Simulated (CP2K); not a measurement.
**PM3 run of BSiN2H5 (SMILES N[SiH]1BN1)**

What is the vertical ionisation energy of BSiN2H5 at PM3? 

The calculation is run with CP2K 2026.2.

2 further runs of the same task are left out: 2 set aside as unsound or not needed.

### Step 1. Starting point

The species is BSiN2H5 (9 atoms), meant as a singlet with charge 0. SMILES: `N[SiH]1BN1`. Geometry: relaxed at PBE0-D4/def2-TZVP. This is one conformer, not always the lowest.

Bond lengths: N1–Si2 1.702 Å, Si2–B3 1.914 Å, Si2–N4 1.755 Å, B3–N4 1.389 Å, N1–H5 1.006 Å, N1–H6 1.005 Å, Si2–H7 1.482 Å, B3–H8 1.190 Å, N4–H9 1.011 Å. Some angles: N1–Si2–B3 127.2°, N1–Si2–N4 121.8°, B3–Si2–N4 44.2°, Si2–B3–N4 61.8°, Si2–N4–B3 74.0°, N1–Si2–H7 105.5°, B3–Si2–H7 127.1°, N4–Si2–H7 113.4°, Si2–N1–H5 122.6°, Si2–N1–H6 123.2°.

### Step 2. A single-point energy at PM3

qs.inp

```
&GLOBAL
 PROJECT qs
 RUN_TYPE ENERGY
 PRINT_LEVEL MEDIUM
&END

&FORCE_EVAL
 METHOD Quickstep
 &DFT
  &QS
   METHOD PM3
   EPS_DEFAULT 1.0E-10
   &SE
    &COULOMB
     CUTOFF [angstrom] 50
     RC_RANGE [angstrom] 0
    &END
    &EXCHANGE
     CUTOFF [angstrom] 50
     RC_RANGE [angstrom] 0
    &END
   &END
  &END
  &POISSON
   PERIODIC NONE
   POISSON_SOLVER ANALYTIC
  &END
  &SCF
   SCF_GUESS ATOMIC
   EPS_SCF 1.0E-06
   MAX_SCF 100
   ADDED_MOS 4
   &DIAGONALIZATION
    ALGORITHM STANDARD
   &END
   &MIXING
    METHOD DIRECT_P_MIXING
    ALPHA 0.4
   &END
  &END
  &PRINT
   &MOMENTS
    PERIODIC F
    REFERENCE COM
    MAX_MOMENT 1
   &END
   &MO ON
    ENERGIES T
    OCCUPATION_NUMBERS T
    NDIGITS 6
    &EACH
     QS_SCF 0
    &END
    ADD_LAST NUMERIC
   &END
   &HIRSHFELD OFF
   &END
  &END
 &END
 &SUBSYS
  &CELL
   ABC 15 17.2 14.9
   PERIODIC NONE
  &END
  &COORD
   N     -0.637800     1.588100     0.218200
   Si     0.258900     0.175500     0.530500
   B     -0.233900    -1.625800     0.110200
   N      0.650500    -0.971600    -0.738400
   H     -0.221300     2.503300     0.212900
   H     -1.561800     1.577300    -0.177300
   H      1.441200     0.620900     1.305200
   H     -0.741300    -2.702400     0.114400
   H      1.134000    -1.211600    -1.592900
  &END
  &TOPOLOGY
   &CENTER_COORDINATES
   &END
  &END
 &END
&END
```

Command:

```
$ OMP_NUM_THREADS=1 cp2k.psmp qs.inp > qs.out
```

Log:

```text
CP2K| version string:                                       CP2K version 2026.2
[...]
 GLOBAL| Method name                                                        CP2K
[...]
 GLOBAL| Run type                                                         ENERGY
[...]
                             - Atoms:                                          9
[...]
                             - Spherical basis functions:                     21
[...]
 Number of electrons:                                                         22
[...]
     1 P_Mix/Diag. 0.40E+00    0.0     0.79259164       -14.4639523335 -1.45E+01
[...]
    23 DIIS/Diag.  0.92E-07    0.0     0.00000046       -19.5599054342 -1.48E-12
  *** SCF run converged in    23 steps ***
  Core-core repulsion energy [eV]:                           1098.61471168976459
  Core Hamiltonian energy [eV]:                              -817.54528599229945
  Two-electron integral energy [eV]:                        -1626.64304133094242
  Electronic energy [eV]:                                   -1630.86680665777067
  Total energy [eV]:                                         -532.25209496800608
  Atomic reference energy [eV]:                               532.17401504715701
  Heat of formation [kcal/mol]:                                -1.80056589211057
[...]
 SE_DIPOLE| Moment [Debye]         -0.37543977      -1.48926945       1.21142905
 SE_DIPOLE| Derivative [a.u.]       0.00000000       0.00000000       0.00000000
 ENERGY| Total FORCE_EVAL ( QS ) energy [hartree]            -19.559905434201781
[...]
```

Run time: 0.22 s. Hardware: 1 thread of Arm Neoverse V2, shared host.

### Step 3. The doublet cation

gas.inp

```
&FORCE_EVAL
 METHOD QUICKSTEP
 &DFT
  CHARGE 1
  MULTIPLICITY 2
  LSD T
  &QS
   METHOD PM3
   EPS_DEFAULT 1.0E-10
   &SE
    &COULOMB
     CUTOFF [angstrom] 50
     RC_RANGE [angstrom] 0
    &END COULOMB
    &EXCHANGE
     CUTOFF [angstrom] 50
     RC_RANGE [angstrom] 0
    &END EXCHANGE
   &END SE
  &END QS
  &POISSON
   PERIODIC NONE
   POISSON_SOLVER ANALYTIC
  &END POISSON
  &SCF
   SCF_GUESS ATOMIC
   EPS_SCF 1.0E-06
   MAX_SCF 100
   ADDED_MOS 4
   &DIAGONALIZATION
    ALGORITHM STANDARD
   &END DIAGONALIZATION
   &MIXING
    METHOD DIRECT_P_MIXING
    ALPHA 0.4
   &END MIXING
  &END SCF
  &PRINT
   &MOMENTS
    PERIODIC F
    REFERENCE COM
    MAX_MOMENT 1
   &END MOMENTS
   &MO ON
    ENERGIES T
    OCCUPATION_NUMBERS T
    NDIGITS 6
    &EACH
     QS_SCF 0
    &END EACH
    ADD_LAST NUMERIC
   &END MO
   &HIRSHFELD OFF
   &END HIRSHFELD
  &END PRINT
 &END DFT
 &SUBSYS
  &CELL
   ABC 15 17.2 14.9
   PERIODIC NONE
  &END CELL
  &COORD
   N     -0.637800     1.588100     0.218200
   Si     0.258900     0.175500     0.530500
   B     -0.233900    -1.625800     0.110200
   N      0.650500    -0.971600    -0.738400
   H     -0.221300     2.503300     0.212900
   H     -1.561800     1.577300    -0.177300
   H      1.441200     0.620900     1.305200
   H     -0.741300    -2.702400     0.114400
   H      1.134000    -1.211600    -1.592900
  &END COORD
  &TOPOLOGY
   &CENTER_COORDINATES
   &END CENTER_COORDINATES
  &END TOPOLOGY
 &END SUBSYS
&END FORCE_EVAL

&GLOBAL
 PROJECT gas
 RUN_TYPE ENERGY
 PRINT_LEVEL MEDIUM
&END GLOBAL
```

Command:

```
$ OMP_NUM_THREADS=1 cp2k.psmp -i gas.inp -o gas.out
```

Log:

```text
CP2K| version string:                                       CP2K version 2026.2
[...]
 GLOBAL| Method name                                                        CP2K
[...]
 GLOBAL| Run type                                                         ENERGY
[...]
                             - Atoms:                                          9
[...]
                             - Spherical basis functions:                     21
[...]
 Number of electrons:                                                         11
[...]
     1 P_Mix/Diag. 0.40E+00    0.0     0.39402491       -14.1152197479 -1.41E+01
[...]
    27 DIIS/Diag.  0.81E-07    0.0     0.00000045       -19.2695677053 -1.46E-12
  *** SCF run converged in    27 steps ***
  Core-core repulsion energy [eV]:                           1098.61471168976459
  Core Hamiltonian energy [eV]:                              -789.17934398866612
  Two-electron integral energy [eV]:                        -1667.57394256031967
  Electronic energy [eV]:                                   -1622.96631526882607
  Total energy [eV]:                                         -524.35160357906125
  Atomic reference energy [eV]:                               532.17401504715701
  Heat of formation [kcal/mol]:                               180.38910811301159
[...]
 SE_DIPOLE| Moment [Debye]          1.11372548      -2.33413905       0.86850444
 SE_DIPOLE| Derivative [a.u.]       0.00000000       0.00000000       0.00000000
 ENERGY| Total FORCE_EVAL ( QS ) energy [hartree]            -19.269567705308905
[...]
```

Wall time 0.26 s (1 thread of Arm Neoverse V2, shared host).

### Step 4. Results

At PM3:

| quantity | value |
| --- | --- |
| singlet BSiN2H5: total energy | -19.55991 Eh |
| singlet BSiN2H5: dipole moment | 1.96 D |
| singlet BSiN2H5: HOMO energy | -8.16 eV |
| singlet BSiN2H5: LUMO energy | -0.03 eV |
| singlet BSiN2H5: HOMO–LUMO gap | 8.13 eV |
| singlet BSiN2H5: heat of formation | -1.8 kcal/mol |
| doublet cation: total energy | -19.26957 Eh |
| doublet cation: HOMO energy (highest over α and β) | -13.75 eV |
| doublet cation: LUMO energy (lowest over α and β) | -7.60 eV |
| doublet cation: heat of formation | 180.4 kcal/mol |
| vertical ionisation energy (to the doublet cation) | 7.900 eV |

Removing an electron at fixed nuclei costs 7.90 eV (762 kJ/mol).
